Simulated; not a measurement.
# C2H2ClSn: the cost of one run

All numbers are computed with an electronic-structure code through its Python package. Level of theory: PBE/def2-SVPD.

## 1. The system

Bond lengths: C1–C2 1.208 Å, C2–Sn3 2.107 Å, Sn3–Cl4 2.305 Å, C1–H5 1.063 Å, Sn3–H6 1.739 Å. Angles: C1–C2–Sn3 177.5°, C2–C1–H5 173.2°, C2–Sn3–Cl4 108.3°, C2–Sn3–H6 108.8°, Cl4–Sn3–H6 112.9°.

c2h2clsn.xyz, read by the script:

```xyz
6

C     1.49900    1.20970   -0.07770
C     0.65950    0.35840    0.09560
Sn   -0.73730   -1.18840    0.40450
Cl   -1.52630   -1.87110   -1.65030
H     2.14390    2.03190   -0.27050
H    -1.99670   -0.60460    1.45210
```

## 2. The code

Contents of run_ip.py:

```python
"""Vertical ionisation energy and electron affinity of C2H2ClSn."""

import dft

BASIS = "def2-SVPD"
FUNCTIONAL = "PBE"


def energy(molecule, charge=0, unpaired=0):
    calc = molecule.calculation().basis(gaussian=BASIS).functional(FUNCTIONAL)
    if charge:
        calc = calc.charge(charge)
    if unpaired:
        calc = calc.spin("collinear", total=unpaired)
    report = calc.run(threads=1).report
    if report["published_state_doubts"]:
        print("  doubts:", report["published_state_doubts"])
    return report["free_energy_ev"]

molecule = dft.Crystal.molecule_from_extxyz("c2h2clsn.xyz")

# delta-SCF style differences, no relaxation
parent = energy(molecule, 0, 1)
cation = energy(molecule, 1, 0)
print(f"E(N)   = {parent:.5f} eV")
print(f"E(N-1) = {cation:.5f} eV  (0 unpaired)")
print(f"vertical ionisation energy {cation - parent:.3f} eV")
anion = energy(molecule, -1, 0)
print(f"E(N+1) = {anion:.5f} eV  (0 unpaired)")
print(f"vertical electron affinity {parent - anion:.3f} eV" + ("" if anion < parent else " (unbound in this basis)"))
print(f"fundamental gap IP - EA = {cation + anion - 2 * parent:.3f} eV")
```

## 3. Running it

Launch:

```console
python run_ip.py
```

What time and memory should one allow on 1 thread of Intel Xeon 6975P-C (Granite Rapids), shared host?

About 6.5 s, with a peak of 0.24 GiB.
